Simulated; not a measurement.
**WC: magnetic order and moments**

The task, for WC: find which magnetic order is lowest.

Method: DFT PBEsol, scalar-relativistic, plane waves, PAW.

2 further runs of the same task are left out: 2 set aside as unsound or not needed.

### 1 The system as given

The structure is cubic, space group F-43m (No. 216). The conventional cell has a = 4.661 Å, b = 4.661 Å, c = 4.661 Å, α = 90.00°, β = 90.00°, γ = 90.00°. W (site symmetry -43m) is surrounded by 4 C at 2.02 Å. C (site symmetry -43m) is surrounded by 4 W at 2.02 Å.

Coordinates:

```cif
data_structure
_symmetry_space_group_name_H-M 'P 1'
_symmetry_Int_Tables_number 1
_cell_length_a 3.2955
_cell_length_b 3.2955
_cell_length_c 3.2955
_cell_angle_alpha 60.000
_cell_angle_beta 60.000
_cell_angle_gamma 60.000
_cell_volume 25.31
loop_
_atom_site_label
_atom_site_type_symbol
_atom_site_fract_x
_atom_site_fract_y
_atom_site_fract_z
_atom_site_occupancy
W1 W 0.00000 0.00000 0.00000 1
C1 C 0.25000 0.25000 0.25000 1
```

This cell was relaxed beforehand with the same method: volume 12.65 Å³/atom, gap on the mesh none (metal).

This is a hypothetical structure, made by putting the elements on a prototype's sites.

### 2 Start: large parallel starting moments

Input file input.yaml:

```yaml
crystal:
  lattice:
    - [0.0, 2.3302751737, 2.3302751737]
    - [2.3302751737, 0.0, 2.3302751737]
    - [2.3302751737, 2.3302751737, 0.0]
  atoms:
    - { symbol: W, position: [0.0, 0.0, 0.0], spin: 2.5 }
    - { symbol: C, position: [0.25, 0.25, 0.25] }
basis:
  ecutwfc: 420
kpoints:
  mp_grid: { grid: [16, 16, 16] }
hamiltonian:
  xc: pbesol
scf:
  occupations: { method: gaussian, width: 0.1 }
  lower_state_search: "off"
output:
  forces: true
  stress: true
  eigenvalues: true
  populations: true
magnetization:
  spin_polarized: true
```

Launch:

```
$ dft run input.yaml --threads 1 --pin off --max-ram 2560MiB --backend cpu --events-out ev --progress --plain --runs-dir out
```

What it wrote, shortened:

```text
Warning: RAYON_NUM_THREADS=1 ignored (pool sized by the plan → 1); use --threads N
[...]
Pseudopotentials: kind: paw
Pseudopotential: W, paw, valence charge 14, recommended cutoff 420 eV (normal), W.paw
Pseudopotential: C, paw, valence charge 4, recommended cutoff 420 eV (normal), C.paw
Functional definition: PBEsol
[...]
Crystal: 2 atoms, lattice volume = 25.308 Å³
Basis set: ecut = 420 eV, 531 PW (Γ), exchange–correlation on 48×48×48 points (8 copies of the dense FFT grid, shifted against one another)
Bands: 15, of which v1, the nominal top of the filled ones, is band 9 counted from 1 (8 counted from 0)
Symmetry: 24 space group operations
Space group: F-43m (ITA 216), of the structure as read, at distance tolerance 2.9e-5 Å
Magnetic group: BNS 216.74 (UNI 1576), of the structure as read, at distance tolerance 2.9e-5 Å
k-points: 145 of 4096 (time reversal used)
[...]
Starting moments: Σ|m| = 2.5 μB on 1 of 2 sites
[...]
SCF iter   1: F=—  HF=-10503.676063 eV  |F-HF|=—  |Δ(HF+E_count)|=         —  Δρ=1.30e-1 (↑1.30e-1 ↓9.79e-2)  dr2=8.08e0  dr2_m=1.68e0  M=0.594 μB ∫|m|=0.677 μB  β_m=0.30  ethr=3.10e-3  ⟨swp⟩=5.0  Hψ=22089  notcnv=0
[...]
spin-set hold released at iteration 7 (site moments contracting): the magnetisation degrees of freedom join the quasi-Newton model from the next iteration; the mixer history was flushed
[...]
SCF iter  15: F=-10502.190217 eV  HF=-10502.190217 eV  |F-HF|=1.82e-12  |Δ(HF+E_count)|=  6.15e-10  Δρ=1.29e-7 (↑1.23e-7 ↓1.29e-7)  dr2=9.95e-14  dr2_m=3.60e-12  M=-0.000 μB ∫|m|=0.000 μB  ethr=1.00e-12  ⟨swp⟩=1.0  Hψ=12024  notcnv=0
WARN: the starting moments were not kept: the SCF closed with an absolute magnetisation of 2.7e-6 μB, where they sum to 2.5 μB in size (1 site). That is at most 0.1 of that sum. Measured as dr2_m measures the in/out step, that magnetisation stands 1.7e-12 eV from none, at or under the [...]
SCF converged after 15 iterations
Magnetization: -0.0000 μB (9.0000 up, 9.0000 down)
Absolute magnetization: 0.0000 μB (∫|ρ↑−ρ↓|, with the PAW one-centre terms)
Spin contamination: 0.0000 ħ² per cell (⟨S²⟩ above its minimum at these occupations)
Per-site moments (μB) at R_I (Å): [(-1.2163575662413575e-6, 0.8324569680208631), (9.812598808099595e-8, 0.8324569680208631)]
Free energy (F): -10502.190217 eV
[...]
E sigma→0 (E₀):  -10502.187716 eV
Entropy (-TS):   -0.005001 eV (-2.501 meV/atom)
Fermi energy:    16.796892 eV
[...]
--- Forces (eV/Å), atoms counted from 1 ---
  atom   1  W      0.00000000    -0.00000000    -0.00000000
  atom   2  C     -0.00000000     0.00000000    -0.00000000
[...]
--- Stress (GPa, compression-positive) ---
        0.033749      -0.000000      -0.000000
       -0.000000       0.033749       0.000000
       -0.000000       0.000000       0.033749
  P = ⅓ Tr σ = 0.0337 GPa (0.337 kbar)
--- Band table (eV; the first three rows and the last of 290) ---
  k-point 0 ↑: bands = ["-57.7952", "-21.9680", "-21.9680", "-21.9680", "2.9721", "11.0633", "11.0633", "11.0633", "16.7648", "16.7648", "19.5781", "24.5288", "24.5288", "24.5288", "31.0586"]
[...]
--- Löwdin populations: 2 sites ---
  site symbol       q [e]    m [muB]
     0      W     13.1653    -0.0000
     1      C      4.7483     0.0000
  spilling = 0.004801 (of n_electrons = 18.000000)
```

Wall time 12 s (1 thread of Oxide Virtual Turin-like (Zen 5), shared host); peak memory 0.45 GiB.

This run gives -5251.0939 eV/atom at zero smearing, pressure 0.03 GPa and no gap on the mesh. The moments have vanished. The log warns that the starting moments were lost.

### 3 Magnetic start: antiferromagnetic, doubled cell, propagation vector (0, 0, 1/2)

Input file input.yaml:

```yaml
crystal:
  lattice:
    - [0.0, 2.3302751737, 2.3302751737]
    - [2.3302751737, 0.0, 2.3302751737]
    - [4.6605503474, 4.6605503474, 0.0]
  atoms:
    - { symbol: W, position: [1.0, 0.0, 0.0], spin: 1.0 }
    - { symbol: C, position: [0.25, 0.25, 0.125] }
    - { symbol: W, position: [1.0, 0.0, 0.5], spin: -1.0 }
    - { symbol: C, position: [0.25, 0.25, 0.625] }
basis:
  ecutwfc: 420
kpoints:
  mp_grid: { grid: [16, 16, 8] }
hamiltonian:
  xc: pbesol
scf:
  occupations: { method: gaussian, width: 0.1 }
  lower_state_search: "off"
output:
  forces: true
  stress: true
  eigenvalues: true
  populations: true
magnetization:
  spin_polarized: true
```

Launch:

```
$ dft run input.yaml --threads 1 --pin off --max-ram 2560MiB --backend cpu --events-out ev --progress --plain --runs-dir out
```

What it wrote, shortened:

```text
Warning: RAYON_NUM_THREADS=1 ignored (pool sized by the plan → 1); use --threads N
[...]
[... 4 set-up lines as earlier in the session ...]
[...]
Crystal: 4 atoms, lattice volume = 50.615 Å³
Basis set: ecut = 420 eV, 1007 PW (Γ), exchange–correlation on 48×48×90 points (8 copies of the dense FFT grid, shifted against one another)
Bands: 23, of which v1, the nominal top of the filled ones, is band 18 counted from 1 (17 counted from 0)
Symmetry: 6 space group operations
Space group: R3m (ITA 160), of the structure as read, at distance tolerance 3.7e-5 Å
Magnetic group: BNS 160.68 (UNI 1298), of the structure as read, at distance tolerance 3.7e-5 Å
k-points: 213 of 2048 (time reversal used)
[...]
Starting moments: Σ|m| = 2 μB on 2 of 4 sites
Starting magnetic order: antiferromagnet; a translation exchanges its spin sublattices: spin-degenerate at every k-point
[...]
WARN: the starting moments were not kept: the SCF closed with an absolute magnetisation of 8.6e-7 μB, where they sum to 2 μB in size (2 sites). That is at most 0.1 of that sum. Measured as dr2_m measures the in/out step, that magnetisation stands 9.6e-14 eV from none, at or under the [...]
Per-site moments (μB) at R_I (Å): [(-1.2450201890489493e-8, 0.8324569680208631), (-1.467760731580237e-7, 0.8324569680208631), (1.3113130703404151e-8, 0.8324569680208631), (1.5118595334592895e-7, 0.8324569680208631)]
Free energy (F): -21004.380434 eV
[...]
E sigma→0 (E₀):  -21004.375433 eV
Entropy (-TS):   -0.010002 eV (-2.501 meV/atom)
Fermi energy:    16.796893 eV
[...]
--- Forces (eV/Å), atoms counted from 1 ---
  atom   1  W      0.00000028     0.00000028    -0.00000028
  atom   2  C     -0.00000042    -0.00000042     0.00000042
  atom   3  W      0.00000001     0.00000001    -0.00000001
  atom   4  C      0.00000032     0.00000032    -0.00000032
[...]
--- Stress (GPa, compression-positive) ---
        0.033761      -0.000001       0.000001
       -0.000001       0.033761       0.000001
        0.000001       0.000001       0.033761
  P = ⅓ Tr σ = 0.0338 GPa (0.338 kbar)
--- Band table (eV; the first three rows and the last of 426) ---
[... band rows left out ...]
[...]
--- Löwdin populations: 4 sites ---
  site symbol       q [e]    m [muB]
     0      W     13.1653    -0.0000
     1      C      4.7483    -0.0000
     2      W     13.1653     0.0000
     3      C      4.7483     0.0000
  spilling = 0.004801 (of n_electrons = 36.000000)
```

It took 67 s on 1 thread of Oxide Virtual Turin-like (Zen 5), shared host; peak memory 0.73 GiB.

This run gives -5251.0939 eV/atom at zero smearing, pressure 0.03 GPa and no gap on the mesh. The moments have vanished. The log warns that the starting moments were lost.

### 4 The magnetic starts in order of energy

All runs keep the base geometry. A propagation vector, in units of the reciprocal vectors, doubles the cell. Energies are extrapolated to zero smearing. Site moments are spin moments in atom-centred spheres that scale with the neighbour distance.

```csv
start,ends,energy above the lowest (meV/atom),site moments (μB),gap on the mesh (eV),pressure (GPa),CPU time
no spin,non-magnetic (imposed),0.00,none,metal,0.0,15 s
large parallel starting moments,non-magnetic,0.00,none over 0.05,metal,0.0,12 s
"antiferromagnetic, doubled cell, propagation vector (0, 0, 1/2)",non-magnetic,0.00,none over 0.05,metal,0.0,66 s
```

### 5 Summary of results

```
      quantity                                      value
magnetic state  non-magnetic from all starts in the table
```

**Reading.** All starts in the table end without moments: as far as tried, the cell is non-magnetic at this level. The runs treat W without spin-orbit coupling.
